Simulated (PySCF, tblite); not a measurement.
# C₄H₉Br: protonation

What do calculations give for the protonation of C₄H₉Br (`CC(C)CBr`)?

Computed with tblite 0.8.0 and PySCF 2.14.0 and routines of our own; the level stands in each step. Atoms count from 0.

4 further runs of the same task are left out: 4 for a faulty analytic Hessian.

## (1) The starting structure

14 atoms, charge 0, multiplicity 1; geometry from: start built from the parent or by distance geometry.

## (2) Relaxing the molecule with GFN2-xTB

What the job is given:

```
{"job": {"kind": "relax", "xc": "GFN2-xTB", "basis": "xTB"}, "charge": 0, "multiplicity": 1}
C      0.634600    -1.296200    -0.205200
C     -0.069800     0.080500    -0.399500
C     -1.463100     0.002300     0.191300
C      0.715500     1.207200     0.293100
Br     2.344500     1.625500    -0.651400
H      0.015100    -2.082100    -0.682700
H      0.729900    -1.538000     0.849000
H      1.623000    -1.299400    -0.653300
H     -0.126200     0.274200    -1.452400
H     -2.071900    -0.777700    -0.301100
H     -2.010000     0.955600     0.024500
H     -1.481400    -0.206400     1.263200
H      0.133100     2.126300     0.357000
H      1.025400     0.927300     1.323300
```

Started as:

```bash
$ OMP_NUM_THREADS=1 python redox_run.py task.json out
```

One launch serves the whole session: the jobs run in the order shown.

The program printed:

```text
step      E/eV     max force
  0    -469.14710    1.607
  1    -469.20752    0.309
  2    -469.21394    0.181
  3    -469.21873    0.133
  4    -469.22068    0.105
  5    -469.22230    0.098
  6    -469.22343    0.085
  7    -469.22416    0.065
  8    -469.22460    0.051
  9    -469.22502    0.069
 10    -469.22544    0.069
 11    -469.22583    0.049
 12    -469.22621    0.061
 13    -469.22667    0.061
 14    -469.22724    0.080
 15    -469.22780    0.066
 16    -469.22821    0.055
 17    -469.22850    0.050
 18    -469.22873    0.040
 19    -469.22890    0.030
 20    -469.22902    0.029
 21    -469.22914    0.029
 22    -469.22930    0.046
 23    -469.22955    0.057
 24    -469.22982    0.043
 25    -469.23005    0.035
 26    -469.23027    0.037
 27    -469.23053    0.059
 28    -469.23083    0.058
 29    -469.23106    0.032
 30    -469.23118    0.026
 31    -469.23125    0.026
 32    -469.23133    0.024
 33    -469.23139    0.019
 34    -469.23143    0.015
 35    -469.23146    0.012
 36    -469.23148    0.015
 37    -469.23151    0.014
 38    -469.23152    0.011
 39    -469.23154    0.008
```

The steps of the relaxation: (not every step is listed)

| step | energy from step 0 (eV) | largest force (eV/Å) |
| --- | --- | --- |
| 0 | 0.0000 | 1.6072 |
| 1 | -0.0604 | 0.3094 |
| 2 | -0.0668 | 0.1815 |
| 3 | -0.0716 | 0.1327 |
| 4 | -0.0736 | 0.1053 |
| 5 | -0.0752 | 0.0980 |
| 6 | -0.0763 | 0.0847 |
| 7 | -0.0771 | 0.0653 |
| 8 | -0.0775 | 0.0513 |
| 10 | -0.0783 | 0.0688 |
| 12 | -0.0791 | 0.0608 |
| 14 | -0.0801 | 0.0799 |
| 16 | -0.0811 | 0.0551 |
| 18 | -0.0816 | 0.0403 |
| 20 | -0.0819 | 0.0291 |
| 22 | -0.0822 | 0.0457 |
| 24 | -0.0827 | 0.0432 |
| 26 | -0.0832 | 0.0367 |
| 28 | -0.0837 | 0.0579 |
| 30 | -0.0841 | 0.0258 |
| 32 | -0.0842 | 0.0242 |
| 34 | -0.0843 | 0.0151 |
| 35 | -0.0844 | 0.0124 |
| 36 | -0.0844 | 0.0154 |
| 37 | -0.0844 | 0.0140 |
| 38 | -0.0844 | 0.0109 |
| 39 | -0.0844 | 0.0085 |

Close pairs (by a distance rule), those that changed most:

```csv
bond,before (Å),after (Å),change (Å)
C0–C1,1.559,1.526,-0.033
C3–Br4,1.929,1.954,+0.025
C1–H8,1.072,1.096,+0.024
C2–H10,1.112,1.088,-0.024
C3–H13,1.112,1.090,-0.022
C0–H5,1.109,1.087,-0.022
C2–H9,1.105,1.087,-0.018
C1–C3,1.538,1.522,-0.016
```

The end geometry stands in the next job.

## (3) Infrared spectrum with GFN2-xTB

What the job is given:

```
{"job": {"kind": "ir", "xc": "GFN2-xTB", "basis": "xTB"}, "charge": 0, "multiplicity": 1}
C      0.631552    -1.275926    -0.223051
C     -0.081157     0.063099    -0.386794
C     -1.485396     0.007390     0.213988
C      0.695751     1.184782     0.288383
Br     2.404819     1.525957    -0.596123
H      0.082928    -2.060598    -0.738306
H      0.704242    -1.541216     0.830481
H      1.635704    -1.233221    -0.639867
H     -0.165445     0.291503    -1.455228
H     -2.061208    -0.784246    -0.258462
H     -2.010998     0.948287     0.064436
H     -1.435565    -0.194882     1.282185
H      0.150484     2.127429     0.250219
H      0.932934     0.940697     1.323806
```

The program printed:

```text
mode    cm-1     km/mol
  1      94.5      3.66
  2     183.2      1.98
  3     205.9      0.23
  4     235.1      0.74
  5     296.1      4.35
  6     387.1      1.71
  7     426.6      3.72
  8     644.4     11.07
  9     846.0      1.12
 10     885.3      4.37
 11     953.6      3.73
 12     980.1      6.89
 13     990.9      2.17
 14    1087.4      0.73
 15    1142.0      4.46
 16    1184.6      7.22
 17    1213.8      2.53
 18    1245.3     33.28
 19    1318.4      3.64
 20    1333.1      3.53
 21    1411.9      8.17
 22    1424.6     11.76
 23    1441.8      2.02
 24    1491.9      0.38
 25    1497.3      4.22
 26    1502.4      3.28
 27    1506.8      6.67
 28    2937.1     27.12
 29    2990.0      9.07
 30    2992.6      9.82
 31    3023.4      5.12
 32    3029.7     57.65
 33    3031.8     25.70
 34    3035.3     32.69
 35    3043.8     14.34
 36    3047.1     37.30
ZPE 317.374  H(298)-E 337.689  G(298)-E 234.938 kJ/mol  S 344.63 J/(mol K)
```

Which atoms move in the most intense modes:

```csv
cm⁻¹,km/mol,atoms
1245,33.3,"H12 40 %, H13 30 %, C3 11 %"
1425,11.8,"H6 17 %, H7 16 %, H5 15 %, C0 11 %"
2937,27.1,H8 92 %
3030,57.6,"H11 37 %, H10 31 %, H6 20 %"
3032,25.7,"H10 49 %, H11 38 %"
3035,32.7,"H7 75 %, H5 12 %"
3044,14.3,"H5 54 %, H9 20 %, H7 16 %"
3047,37.3,"H9 65 %, H5 24 %"
```

## (4) Relaxing the molecule at B3LYP/6-31G*

The job, as its differences from that of step 3:

```diff
@@ -1,2 +1,2 @@
-{"job": {"kind": "ir", "xc": "GFN2-xTB", "basis": "xTB"}, "charge": 0, "multiplicity": 1}
+{"job": {"xc": "B3LYP", "basis": "6-31G*", "grid": 1, "kind": "geom"}, "charge": 0, "multiplicity": 1}
 C      0.631552    -1.275926    -0.223051
```

The program printed:

```text
step   0  E = -2731.72816638  max force = 0.010006
step   1  E = -2731.72935739  max force = 0.001482
step   2  E = -2731.72937757  max force = 0.000172
step   3  E = -2731.72938039  max force = 0.000096
optimisation converged
```

Wall time 22 s (1 thread of Arm Neoverse V2, shared host); peak memory 0.48 GiB.

The steps of the relaxation:

```csv
step,energy from step 0 (eV),largest force component (eV/Å)
0,0.0000,0.5145
1,-0.0324,0.0762
2,-0.0330,0.0088
3,-0.0330,0.0049
```

Distances of close pairs at the start and the end, largest changes first:

| bond | before (Å) | after (Å) | change (Å) |
| --- | --- | --- | --- |
| C3–Br4 | 1.954 | 1.991 | +0.036 |
| C1–C2 | 1.528 | 1.541 | +0.013 |
| C2–H11 | 1.088 | 1.097 | +0.009 |
| C0–H6 | 1.089 | 1.098 | +0.009 |
| C2–H9 | 1.087 | 1.096 | +0.009 |
| C0–H5 | 1.087 | 1.096 | +0.008 |
| C2–H10 | 1.088 | 1.096 | +0.008 |
| C0–C1 | 1.526 | 1.534 | +0.008 |

Where it ended (Å):

```xyz
14
C4H9Br
C     0.63421   -1.29645   -0.22264
C    -0.07377    0.05501   -0.37999
C    -1.48652    0.01618    0.23458
C     0.69818    1.20555    0.26552
Br    2.44530    1.57668   -0.61345
H     0.05662   -2.09140   -0.70753
H     0.74144   -1.56052    0.83757
H     1.63230   -1.28031   -0.67041
H    -0.17351    0.27743   -1.45054
H    -2.08132   -0.77869   -0.22904
H    -2.01890    0.96318    0.08795
H    -1.44548   -0.18591    1.31239
H     0.15488    2.14881    0.19816
H     0.94227    1.00135    1.31024
```

| at the end point | value |
| --- | --- |
| point group (found at 0.08 Å tolerance) | C1 |
| rotational constants (GHz, main isotopes) | 7.405, 1.370, 1.217 |
| dipole moment (D) | 2.40 |

## (5) Geometry optimisation at B3LYP/6-31G*

What the job is given:

```
{"job": {"xc": "B3LYP", "basis": "6-31G*", "grid": 1, "kind": "geom"}, "charge": 0, "multiplicity": 1}
C      0.519465    -1.375444    -0.195299
C     -0.162140    -0.012626    -0.363786
C     -1.581987    -0.039840     0.263394
C      0.645832     1.140736     0.256458
Br     2.509001     1.625193    -0.625114
H     -0.068815    -2.165288    -0.676175
H      0.621639    -1.634513     0.866536
H      1.519106    -1.374428    -0.641613
H     -0.277283     0.195589    -1.435442
H     -2.172656    -0.837044    -0.202113
H     -2.116422     0.905294     0.114584
H     -1.541096    -0.242784     1.340735
H      0.116690     2.091007     0.187125
H      0.917599     0.942283     1.295032
```

The program printed:

```text
step   0  E = -2731.72464817  max force = 0.024222
step   1  E = -2731.72743565  max force = 0.006498
step   2  E = -2731.72922036  max force = 0.002783
step   3  E = -2731.72938220  max force = 0.000865
step   4  E = -2731.72939703  max force = 0.000395
optimisation converged
```

It took 28 s on 1 thread of Arm Neoverse V2, shared host; peak memory 0.48 GiB.

Along the way:

| step | energy from step 0 (eV) | largest force component (eV/Å) |
| --- | --- | --- |
| 0 | 0.0000 | 1.2455 |
| 1 | -0.0759 | 0.3341 |
| 2 | -0.1244 | 0.1431 |
| 3 | -0.1288 | 0.0445 |
| 4 | -0.1292 | 0.0203 |

Distances of close pairs at the start and the end, largest changes first:

| bond | before (Å) | after (Å) | change (Å) |
| --- | --- | --- | --- |
| C3–Br4 | 2.117 | 1.992 | -0.125 |
| C1–C3 | 1.539 | 1.528 | -0.011 |
| C1–C2 | 1.552 | 1.541 | -0.011 |
| C3–H12 | 1.090 | 1.091 | +0.001 |
| C0–H7 | 1.095 | 1.094 | -0.001 |
| C0–C1 | 1.533 | 1.534 | +0.000 |
| C2–H11 | 1.097 | 1.097 | +0.000 |
| C2–H10 | 1.096 | 1.096 | +0.000 |

The next job starts from the end point, and lists it.

```csv
at the end point,value
point group (found at 0.08 Å tolerance),C1
"rotational constants (GHz, main isotopes)","7.418, 1.370, 1.216"
dipole moment (D),2.41
```

## (6) Single point (C₄H₉Br): M06-2X/def2-TZVP

Geometry: B3LYP/6-31G*.

What the job is given:

```
{"job": {"kind": "sp", "xc": "M06-2X", "basis": "def2-TZVP", "grid": 3}, "charge": 0, "multiplicity": 1}
C      0.282129    -1.468994    -0.112249
C     -0.180012    -0.028368    -0.362754
C     -1.506457     0.261785     0.366655
C      0.848048     1.009264     0.084396
Br     2.545463     0.945497    -0.956892
H     -0.472015    -2.181368    -0.465014
H      0.435982    -1.648640     0.959788
H      1.221373    -1.683871    -0.630534
H     -0.346456     0.105364    -1.439821
H     -2.282261    -0.439226     0.038857
H     -1.866551     1.277851     0.167560
H     -1.394802     0.148460     1.452425
H      0.483765     2.028143    -0.051791
H      1.148919     0.867032     1.124439
```

The program printed:

```text
coarse grid: 50304 points
cycle   1  E = -2731.9906942664  dE = -6.851e-01  |g| = 3.294e-01  |ddm| = 2.560e+00
cycle   2  E = -2732.0031329089  dE = -1.244e-02  |g| = 2.477e-01  |ddm| = 4.907e-01
cycle   3  E = -2732.0171834201  dE = -1.405e-02  |g| = 6.354e-02  |ddm| = 2.121e-01
cycle   4  E = -2732.0180582519  dE = -8.748e-04  |g| = 2.045e-02  |ddm| = 5.382e-02
cycle   5  E = -2732.0181369704  dE = -7.872e-05  |g| = 5.514e-03  |ddm| = 1.983e-02
cycle   6  E = -2732.0181457470  dE = -8.777e-06  |g| = 1.070e-03  |ddm| = 5.891e-03
final grid: 165168 points
cycle   7  E = -2732.0193791465  dE = -7.440e-06  |g| = 1.450e-03  |ddm| = 1.821e-02
cycle   8  E = -2732.0193791394  dE =  7.044e-09  |g| = 1.606e-03  |ddm| = 2.941e-03
cycle   9  E = -2732.0193797405  dE = -6.011e-07  |g| = 1.394e-04  |ddm| = 1.170e-03
cycle  10  E = -2732.0193797461  dE = -5.616e-09  |g| = 7.894e-05  |ddm| = 2.949e-04
converged SCF energy = -2732.0193797461
```

Wall time 27 s (1 thread of Arm Neoverse V2, shared host); peak memory 0.73 GiB.

(Continued in part 2 of 2.)
